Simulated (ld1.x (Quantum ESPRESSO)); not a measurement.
# Fr: generating and testing a PAW potential

Task: generate the file, and judge it by its errors in other configurations, its logarithmic derivatives, its ghosts and its cutoff.

Program: ld1.x (Quantum ESPRESSO) 7.5. Reference atom: PBEsol, scalar-relativistic, spherical and spin-unpolarised. All values are calculated.

### Step 1. The design

The settings as typed:

| Quantity | Value |
| --- | --- |
| element | francium (Fr, Z = 87) |
| type | PAW |
| frozen core | [Xe] 4f14 5d10 |
| valence charge | 9 |
| reference configuration | 6s2 6p6 7s1 7p0 |
| partial waves | 6s (bound): rcut 2.75, rcutus 3.40 bohr; 7s (bound): rcut 2.75, rcutus 3.40 bohr; 6p (bound): rcut 3.00, rcutus 4.20 bohr; 7p (bound, empty): rcut 3.00, rcutus 4.20 bohr; 6d channel at 0.5 Ry: rcut 3.20, rcutus 4.30 bohr |
| local potential | all-electron potential smoothed inside 3.15 bohr (lloc = -2) |
| core correction | Bessel-smoothed model core inside 1.80 bohr |
| augmentation charge | PSQ, radius 3.00 bohr |

An earlier all-electron run gives the scale for the radii.

All-electron outer shells of the reference configuration (PBEsol, scalar-relativistic, ld1.x):

```json
{"shell": "5d", "level (eV)": "-57.61", "outermost node (bohr)": "0.47", "outermost maximum (bohr)": "0.90"}
{"shell": "6s", "level (eV)": "-28.53", "outermost node (bohr)": "0.88", "outermost maximum (bohr)": "1.58"}
{"shell": "6p", "level (eV)": "-12.24", "outermost node (bohr)": "1.01", "outermost maximum (bohr)": "1.93"}
{"shell": "7s", "level (eV)": "-2.17", "outermost node (bohr)": "2.12", "outermost maximum (bohr)": "4.58"}
{"shell": "7p", "level (eV)": "-0.58", "outermost node (bohr)": "2.81", "outermost maximum (bohr)": "6.92"}
{"shell": "6d", "level (eV)": "-0.21", "outermost node (bohr)": "1.29", "outermost maximum (bohr)": "4.75"}
```

### Step 2. The generation run

Fr.in

```
 &input
   title='Fr', zed=87., rel=1, dft='PBESOL', iswitch=3,
   config='[Rn] 6d-2 7s1 7p0',
   nld=3, rlderiv=4.65, eminld=-4.0, emaxld=5.0, deld=0.02
 /
 &inputp
   pseudotype=3, lpaw=.true., tm=.true., lloc=-2, rcloc=3.15,
   nlcc=.true., new_core_ps=.true., rcore=1.80,
   which_augfun='PSQ', rmatch_augfun=3.00,
   file_pseudopw='Fr.UPF', file_wfcaegen='ae.wfc', file_wfcncgen='nc.wfc', file_beta='beta', file_chi='chi', file_wfcusgen='us.wfc'
 /
5
6S  1  0   2.00   0.00  2.75  3.40  0.0
7S  2  0   1.00   0.00  2.75  3.40  0.0
6P  2  1   6.00   0.00  3.00  4.20  0.0
7P  3  1   0.00   0.00  3.00  4.20  0.0
6D  3  2  -2.00   0.50  3.20  4.30  0.0
 &test
   configts(1)='6s2 6p6 7s1 7p0'
 /
```

Launch:

```sh
$ ld1.x < Fr.in > Fr.out
```

Output in Fr.out (without the banner and most projector matrices):

```text
     Program LD1 v.7.5

     !!!!!!!!!!!!!!!!!!! WARNING !!!!!!!!!!!!!!!!!!!!!!!
     Message from routine ld1_readin:
     US requires at least two energies per channel 6D
     !!!!!!!!!!!!!!!!!!!!!!!!!!!!!!!!!!!!!!!!!!!!!!!!!!!
     --------------------------- All-electron run ----------------------------

     Fr
     scalar relativistic calculation

     atomic number is 87.00
     dft =PBESOL   lsd =0 sic =0 latt =0  beta=0.20 tr2=1.0E-14
     Exchange-correlation= PBESOL
                           (   1   4  10   8   0   0   0)
     mesh =1287 r(mesh) = 100.39294 a.u. xmin = -7.00 dx = 0.01250
     1 Ry =  13.60569312 eV, c = 137.03599908

     n l     nl                  e(Ry)          e(Ha)          e(eV)
     1 0     1S 1( 2.00)     -7451.7840     -3725.8920   -101386.6864
     2 0     2S 1( 2.00)     -1363.2261      -681.6130    -18547.6355
     2 1     2P 1( 6.00)     -1151.9427      -575.9714    -15672.9794
     3 0     3S 1( 2.00)      -336.2541      -168.1271     -4574.9704
     3 1     3P 1( 6.00)      -276.7403      -138.3701     -3765.2434
     4 0     4S 1( 2.00)       -81.3250       -40.6625     -1106.4828
     4 1     4P 1( 6.00)       -61.8541       -30.9270      -841.5672
     3 2     3D 1(10.00)      -220.7586      -110.3793     -3003.5732
     5 0     5S 1( 2.00)       -16.3012        -8.1506      -221.7893
     5 1     5P 1( 6.00)       -10.5473        -5.2736      -143.5033
     4 2     4D 1(10.00)       -40.8050       -20.4025      -555.1806
     6 0     6S 1( 2.00)        -2.0971        -1.0486       -28.5326
     5 2     5D 1(10.00)        -4.2346        -2.1173       -57.6147
     4 3     4F 1(14.00)       -17.9501        -8.9751      -244.2237
     6 1     6P 1( 6.00)        -0.8999        -0.4500       -12.2441
     7 0     7S 1( 1.00)        -0.1595        -0.0797        -2.1695
     7 1     7P 1( 0.00)        -0.0427        -0.0213        -0.5806

     final scf error:  6.1E-15 reached in  26 iterations

     Etot =  -48504.842411 Ry,  -24252.421205 Ha, -659942.000820 eV

     Ekin =   55887.821564 Ry,   27943.910782 Ha,  760392.549514 eV
     Encl = -121898.594603 Ry,  -60949.297301 Ha,-1658514.870292 eV
     Eh   =   18349.376926 Ry,    9174.688463 Ha,  249655.991458 eV
     Exc  =    -843.446298 Ry,    -421.723149 Ha,  -11475.671500 eV

     normalization and overlap integrals

     s(1S/1S) =  1.000000  <r> =   0.0148  <r2> =    0.0003  r(max) =   0.0090
     s(2S/2S) =  1.000000  <r> =   0.0622  <r2> =    0.0046  r(max) =   0.0528
     s(2P/2P) =  1.000000  <r> =   0.0572  <r2> =    0.0040  r(max) =   0.0443
     s(3S/3S) =  1.000000  <r> =   0.1605  <r2> =    0.0295  r(max) =   0.1491
     s(3P/3P) =  1.000000  <r> =   0.1635  <r2> =    0.0310  r(max) =   0.1491
     s(4S/4S) =  1.000000  <r> =   0.3502  <r2> =    0.1383  r(max) =   0.3317
     s(4P/4P) =  1.000000  <r> =   0.3752  <r2> =    0.1598  r(max) =   0.3531
     s(3D/3D) =  1.000000  <r> =   0.1484  <r2> =    0.0258  r(max) =   0.1220
     s(5S/5S) =  1.000000  <r> =   0.7495  <r2> =    0.6281  r(max) =   0.7023
     s(5P/5P) =  1.000000  <r> =   0.8475  <r2> =    0.8071  r(max) =   0.7859
     s(4D/4D) =  1.000000  <r> =   0.3915  <r2> =    0.1765  r(max) =   0.3576
     s(6S/6S) =  1.000000  <r> =   1.7607  <r2> =    3.4774  r(max) =   1.5826
     s(5D/5D) =  1.000000  <r> =   1.0345  <r2> =    1.2223  r(max) =   0.9018
     s(4F/4F) =  1.000000  <r> =   0.3972  <r2> =    0.1864  r(max) =   0.3156
     s(6P/6P) =  1.000000  <r> =   2.2575  <r2> =    5.7904  r(max) =   1.9330
     s(7S/7S) =  1.000000  <r> =   5.4863  <r2> =   34.3254  r(max) =   4.5795
     s(7P/7P) =  1.000000  <r> =   8.4940  <r2> =   83.0219  r(max) =   6.9178

     ------------------------ End of All-electron run ------------------------

     --------------------- Generating PAW atomic setup --------------------

      Generating local potential from pseudized AE potential:
      Matching radius rcloc =   3.1500
      Enforcing V''(0)=0 (lloc=-2)

      Local pseudo, rcloc= 3.187 Estimated cut-off energy=     3.17 Ry

      Computing core charge for nlcc:

       r > 1.82 : true rho core
      Core charge pseudized with two Bessel functions
      Integrated core pseudo-charge :  10.52
      Wfc-us  6S rcutus= 3.435  Estimated cut-off energy=     4.92 Ry
      Wfc-us  7S rcutus= 3.435  Estimated cut-off energy=    10.00 Ry
      Wfc-us  6P rcutus= 4.196  Estimated cut-off energy=     4.98 Ry
      Wfc-us  7P rcutus= 4.196  Estimated cut-off energy=     9.32 Ry
      Wfc-us  6D rcutus= 4.302  Estimated cut-off energy=     8.83 Ry

     Required augmentation: PSQ   radius:    3.000000

     Q pseudized with Bessel functions
     Expected ecutrho=      44.3100 due to l1=  2   l2=  2

     Estimated PAW energy = -873.109671 Ryd

     The PAW screened D coefficients
    -0.92037     0.32178     0.00000     0.00000     0.00000
     0.32178     0.04587     0.00000     0.00000     0.00000
     0.00000     0.00000    -0.62529     0.05035     0.00000
     0.00000     0.00000     0.05035    -0.09523     0.00000
     0.00000     0.00000     0.00000     0.00000    -0.00356

     The PAW descreened D coefficients (US)
    -0.49151    -0.38476     0.00000     0.00000     0.00000
    -0.38476    -0.68891     0.00000     0.00000     0.00000
     0.00000     0.00000     0.38113    -0.18305     0.00000
     0.00000     0.00000    -0.18305    -0.79463     0.00000
     0.00000     0.00000     0.00000     0.00000     0.06157

     ------------------- End of pseudopotential generation -------------------

     [... the all-electron block is printed once more ...]


     Computing logarithmic derivative in   4.66628
     Computing logarithmic derivative in   4.66628
     Computing the partial wave expansion
     R is outside the sphere for l=    0 j= 0.00
     R is outside the sphere for l=    0 j= 0.00
     R is outside the sphere for l=    1 j= 0.00
     R is outside the sphere for l=    1 j= 0.00
     R is outside the sphere for l=    2 j= 0.00

     ---------------------- Testing the pseudopotential ----------------------

     Fr
     scalar relativistic calculation

     atomic number is 87.00   valence charge is  9.00
     dft = SLA  PW   PSX  PSC   lsd =0 sic =0 latt =0  beta=0.20 tr2=1.0E-14
     mesh =1287 r(mesh) = 100.39294 xmin = -7.00 dx = 0.01250

     n l     nl             e AE (Ry)        e PS (Ry)    De AE-PS (Ry)
     1 0     6S   1( 2.00)       -2.09711       -2.09710       -0.00001
     2 1     6P   1( 6.00)       -0.89992       -0.89991       -0.00001
     2 0     7S   1( 1.00)       -0.15946       -0.15946       -0.00000
     3 1     7P   1( 0.00)       -0.04267       -0.04267       -0.00000

     eps = 6.9E-15  iter =  6

     Etot =  -48504.842411 Ry,  -24252.421205 Ha, -659942.000820 eV
     Etotps =  -873.109672 Ry,    -436.554836 Ha,  -11879.262258 eV

     Ekin =      86.096665 Ry,      43.048332 Ha,    1171.404798 eV
     Encl =    -146.310180 Ry,     -73.155090 Ha,   -1990.651413 eV
     Ehrt =      30.550168 Ry,      15.275084 Ha,     415.656215 eV
     Ecxc =    -843.446325 Ry,    -421.723162 Ha,  -11475.671858 eV
     (Ecc =     -15.648484 Ry,      -7.824242 Ha,    -212.908476 eV)

     ---------------------- End of pseudopotential test ----------------------
```

Run time: 2.1 s. Hardware: 1 thread of Intel Xeon 6975P-C, shared host. This counts the later configuration tests of the new file too.

Partial waves on a coarse radial grid (AE all-electron, PS pseudo):

```
r (bohr)    7p AE    7p PS
   0.215   0.0261   0.0189
   0.430  -0.0021   0.0723
   0.645  -0.0811   0.1512
   0.860  -0.0467   0.2422
   1.075   0.0301   0.3303
   1.290   0.0957   0.4010
   1.505   0.1337   0.4435
   1.720   0.1450   0.4514
   1.935   0.1356   0.4243
   2.150   0.1119   0.3669
   2.365   0.0792   0.2880
   2.580   0.0416   0.1982
   2.795   0.0019   0.1077
   3.010  -0.0379   0.0250
   3.225  -0.0765  -0.0450
   3.440  -0.1133  -0.1009
   3.655  -0.1478  -0.1446
   3.870  -0.1798  -0.1794
   4.085  -0.2092  -0.2092
   4.300  -0.2360  -0.2360
   4.515  -0.2603  -0.2603
   4.730  -0.2822  -0.2822
   4.945  -0.3017  -0.3017
   5.160  -0.3188  -0.3188
   5.375  -0.3337  -0.3337
   5.590  -0.3463  -0.3463
```

### Step 3. Configuration tests

Fr.test.in

```
 &input
   title='Fr', zed=87., rel=1, dft='PBESOL', iswitch=2,
   config='[Rn] 6d-2 7s1 7p0'
 /
 &test
   file_pseudo='Fr.UPF', nconf=6,
   configts(1)='6s2 6p6 7s1 7p0',
   configts(2)='6s2 6p6 7s0 7p0',
   configts(3)='6s2 6p6 7s0.5 7p0',
   configts(4)='6s2 6p6 7s0 7p1',
   configts(5)='6s2 6p5 7s1 7p0',
   configts(6)='6s1 6p6 7s1 7p0'
 /
```

Launch:

```sh
$ ld1.x < Fr.test.in > Fr.test.out
```

Fr.test.out, the pseudopotential blocks:

```text
     ---------------------- Testing the pseudopotential ----------------------

     Fr
     scalar relativistic calculation

     atomic number is 87.00   valence charge is  9.00
     dft =SLA  PW   PSX  PSC   lsd =0 sic =0 latt =0  beta=0.20 tr2=1.0E-14
     mesh =1287 r(mesh) = 100.39294 xmin = -7.00 dx = 0.01250

     n l     nl             e AE (Ry)        e PS (Ry)    De AE-PS (Ry)
     1 0     6S   1( 2.00)       -2.09711       -2.09710       -0.00001
     2 1     6P   1( 6.00)       -0.89992       -0.89991       -0.00001
     2 0     7S   1( 1.00)       -0.15946       -0.15946       -0.00000
     3 1     7P   1( 0.00)       -0.04267       -0.04267       -0.00000

     eps = 2.5E-15  iter =  8

     Etot =  -48504.842411 Ry,  -24252.421205 Ha, -659942.000817 eV
     Etotps =  -873.109671 Ry,    -436.554835 Ha,  -11879.262243 eV

     Ekin =      86.096665 Ry,      43.048333 Ha,    1171.404806 eV
     Encl =    -146.310179 Ry,     -73.155090 Ha,   -1990.651403 eV
     Ehrt =      30.550168 Ry,      15.275084 Ha,     415.656212 eV
     Ecxc =    -843.446325 Ry,    -421.723162 Ha,  -11475.671858 eV
     (Ecc =     -15.648484 Ry,      -7.824242 Ha,    -212.908476 eV)

     ---------------------- End of pseudopotential test ----------------------

     ---------------------- Testing the pseudopotential ----------------------

     Fr
     [...]
     n l     nl             e AE (Ry)        e PS (Ry)    De AE-PS (Ry)
     1 0     6S   1( 2.00)       -2.48527       -2.48365       -0.00162
     2 1     6P   1( 6.00)       -1.28238       -1.28177       -0.00060
     2 0     7S   1( 0.00)       -0.42902       -0.42874       -0.00028
     3 1     7P   1( 0.00)       -0.23934       -0.24292        0.00358

     eps = 9.0E-16  iter = 37

     Etot =  -48504.550557 Ry,  -24252.275278 Ha, -659938.029943 eV
     Etotps =  -872.817976 Ry,    -436.408988 Ha,  -11875.293537 eV
     dEtot_ae =       0.291854 Ry
     dEtot_ps =       0.291695 Ry,   Delta E=       0.000159 Ry

     [...]
     ---------------------- End of pseudopotential test ----------------------

     ---------------------- Testing the pseudopotential ----------------------

     Fr
     [...]
     n l     nl             e AE (Ry)        e PS (Ry)    De AE-PS (Ry)
     1 0     6S   1( 2.00)       -2.27944       -2.27898       -0.00046
     2 1     6P   1( 6.00)       -1.08030       -1.08024       -0.00006
     2 0     7S   1( 0.50)       -0.28960       -0.28942       -0.00017
     3 1     7P   1( 0.00)       -0.14168       -0.14240        0.00073

     eps = 9.9E-15  iter = 23

     Etot =  -48504.730647 Ry,  -24252.365323 Ha, -659940.480192 eV
     Etotps =  -872.997941 Ry,    -436.498970 Ha,  -11877.742078 eV
     dEtot_ae =       0.111764 Ry
     dEtot_ps =       0.111730 Ry,   Delta E=       0.000034 Ry

     [...]
     ---------------------- End of pseudopotential test ----------------------
```

3 tests gave no usable energy difference (6s2 6p6 7s0 7p1; 6s2 6p5 7s1 7p0; 6s1 6p6 7s1 7p0); the test run stopped with "negative rho".

The tests as a table, with energies relative to 6s2 6p6 7s1 7p0.

| valence configuration | charge | ΔE all-electron (eV) | error AE − PS (meV) |
| --- | --- | --- | --- |
| 6s2 6p6 7s0 7p0 | +1 | 3.971 | +2.2 |
| 6s2 6p6 7s0.5 7p0 | +0.5 | 1.521 | +0.5 |

### Step 4. Scattering by logarithmic derivatives

Taken from the files of the generation run. The phase is arctan(r·u′/u) with u = r·R, unwrapped, with energies in Ry. A pole is an energy at which the radial function vanishes at the test radius. The pseudo phase is shifted by a multiple of π to meet the all-electron one at the reference energy. Levels narrower than the energy grid can be missing from the poles. The last column is the largest difference on the grid between −1 and +1 Ry.

| channel | radius (bohr) | reference (Ry) | poles AE | poles PS | window around the reference with phases within 0.05 rad (Ry) | largest difference near zero (rad) |
| --- | --- | --- | --- | --- | --- | --- |
| s | 4.67 | -0.16 | -2.08, 0.59, 3.57 | -2.08, 0.59, 3.46 | below 1.8 | 0.000 |
| p | 4.67 | -0.04 | -0.86, 1.32, 4.57 | -0.86, 1.07, 3.70 | below 0.3 | 0.054 |
| d | 4.67 | 0.50 | 0.39, 2.61 | 0.39, 2.49 | 0.1 to 1.1 | 0.064 |

Phases (rad) along the scan:

```
E (Ry)    d AE    d PS    p AE    p PS
 -4.00   1.463   1.463   1.460   1.460
 -3.52   1.456   1.456   1.452   1.452
 -3.04   1.447   1.448   1.442   1.442
 -2.56   1.436   1.436   1.429   1.429
 -2.08   1.421   1.421   1.411   1.410
 -1.60   1.399   1.400   1.382   1.380
 -1.12   1.364   1.365   1.296   1.295
 -0.64   1.288   1.293  -1.784  -1.785
 -0.16   0.897   0.934  -1.988  -1.989
  0.32  -1.511  -1.509  -3.411  -3.464
  0.80  -1.795  -1.791  -4.536  -4.586
  1.28  -2.831  -2.674  -4.703  -4.793
  1.76  -4.474  -4.461  -4.797  -5.239
  2.24  -4.650  -4.659  -4.934  -7.527
  2.72  -4.727  -4.757  -5.810  -7.745
  3.20  -4.795  -4.904  -7.580  -7.813
  3.68  -4.914  -6.789  -7.753  -7.853
  4.16  -5.767  -7.694  -7.818  -7.885
  4.64  -7.597  -7.792  -7.859  -7.920
```

### Step 5. Cutoff and ghost test in a Bessel basis

This step uses the generator's waves and projectors in a separate script. Basis: spherical Bessel functions vanishing at 20 bohr, q² up to the cutoff; potential fixed at the reference.

All-electron valence levels (Ry): 6s -2.0971, 7s -0.1595, 6p -0.8999, 7p -0.0427. The lowest levels of each channel (Ry) by cutoff; the last column sums, over occupied levels, occupation times the distance from the level at 400 Ry. A positive value at high cutoff is not a bound level.

```
cutoff (Ry)     s #1     s #2     p #1     p #2     d #1    f #1  Σ f·Δε (mRy)
          6  -2.0969  -0.1517  -0.8998  -0.0394  -0.0107  0.0804           8.9
          8  -2.0970  -0.1590  -0.8999  -0.0415  -0.0107  0.0804           0.7
         10  -2.0971  -0.1593  -0.8999  -0.0416  -0.0107  0.0804           0.2
         12  -2.0971  -0.1593  -0.8999  -0.0417  -0.0107  0.0804           0.2
        400  -2.0971  -0.1595  -0.8999  -0.0417  -0.0107  0.0804           0.0
```

The sum stays within 10 mRy from 6 Ry or less and within 1 mRy from 8 Ry. The sum leaves out empty levels, which can need more. Ghost test: no level below the all-electron spectrum of its channel (s, p, d, f tested).

### Step 6. Summary of results

| quantity | value |
| --- | --- |
| cutoffs for 10 and 1 mRy, occupied levels | 6 Ry or less and 8 Ry |
| bound ghosts | none found |
| largest test error (AE − PS) | +2.2 meV, for 6s2 6p6 7s0 7p0 (3 tests unsolved) |
| largest phase difference near zero energy, channels read | 0.064 rad |
| lowest eigenvalue of the overlap (Bessel basis) | 0.070 (s) |
| density cutoff estimated by the generator | 44 Ry |

**Reading.** The worst unpolarised test, 6s2 6p6 7s0 7p0, is off by 2.2 meV on 4.0 eV; by total energies transferability rates as very good where solved. The test run broke off, so later configurations gave nothing; the verdict rests on few tests. By its cutoff, 6 Ry or less for the looser tolerance, it is soft on the atom at that tolerance. The slowest occupied level is 7s: taken alone it needs 8 Ry to come within 1 mRy, against 6 Ry or less for 6s. The Bessel-basis test finds no level below the valence levels. Of the channels read, d scatters worst near zero energy, by up to 0.06 rad. These are tests on the free atom; a crystal test is still owed.
